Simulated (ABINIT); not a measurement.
Here is an ABINIT 10.8.3 (patched build) calculation.

The input run.abi:

```
# Pseudopotentials
pp_dirpath "./"
pseudos "Zr.GGA_PBE-dft.xml, B.GGA_PBE-dft.xml, As.GGA_PBE-dft.xml"

# Structure
acell 3*1.0 Angstrom
rprim
     3.8079007700     0.0000000000     0.0000000000
     0.0000000000     3.8079007700     0.0000000000
     0.0000000000     0.0000000000     4.5924265400
ntypat 3
znucl 40 5 33
natom 4
typat 1 1 2 3
xcart
     1.9039503850     0.0000000000     3.0932390912
     0.0000000000     1.9039503850     3.0932390912
     1.9039503850     1.9039503850     1.6597160400
     1.9039503850     1.9039503850     4.4280186343 Angstrom

# Plane-wave basis
ecut 15.4
pawecutdg 30.8
pawxcdev 0
pawovlp -1

# k points
kptopt 1
ngkpt 5 5 4
nshiftk 1
shiftk 0.0 0.0 0.0

# Exchange and correlation
ixc -106131

# Bands and occupations
nband 26
occopt 3
tsmear 0.00183747

# SCF cycle
nstep 100
tolvrs 1.0e-9

# Output
iomode 3
prtwf 0
prtden 0
prteig 0
prtebands 0
enunit 2
```

Potentials or basis: unnamed-code PAW PBE default generated set, frozen core.

Launch:

```bash
$ abinit run.abi > log 2>&1
```

Task: Estimate the pressure.

Result: 67.2 GPa.

Task: What does it give for the band gap on the k mesh?

Result: None (metal or under the smearing width).

Stress tensor (GPa, compression positive):
```
67.26  0.00  0.00
 0.00 67.26  0.00
 0.00  0.00 67.07
```

Caveat: the atomic spheres overlap; the pressure on the cell as given is tens of GPa; the PAW data sets were made with another functional, which shifts forces and pressure a little.

Cost: the BLYP single point behind this (4 atoms in its input) needed 86 s (wall time) on one thread of Arm Neoverse V1. The host was shared with other jobs, which can slow a run.
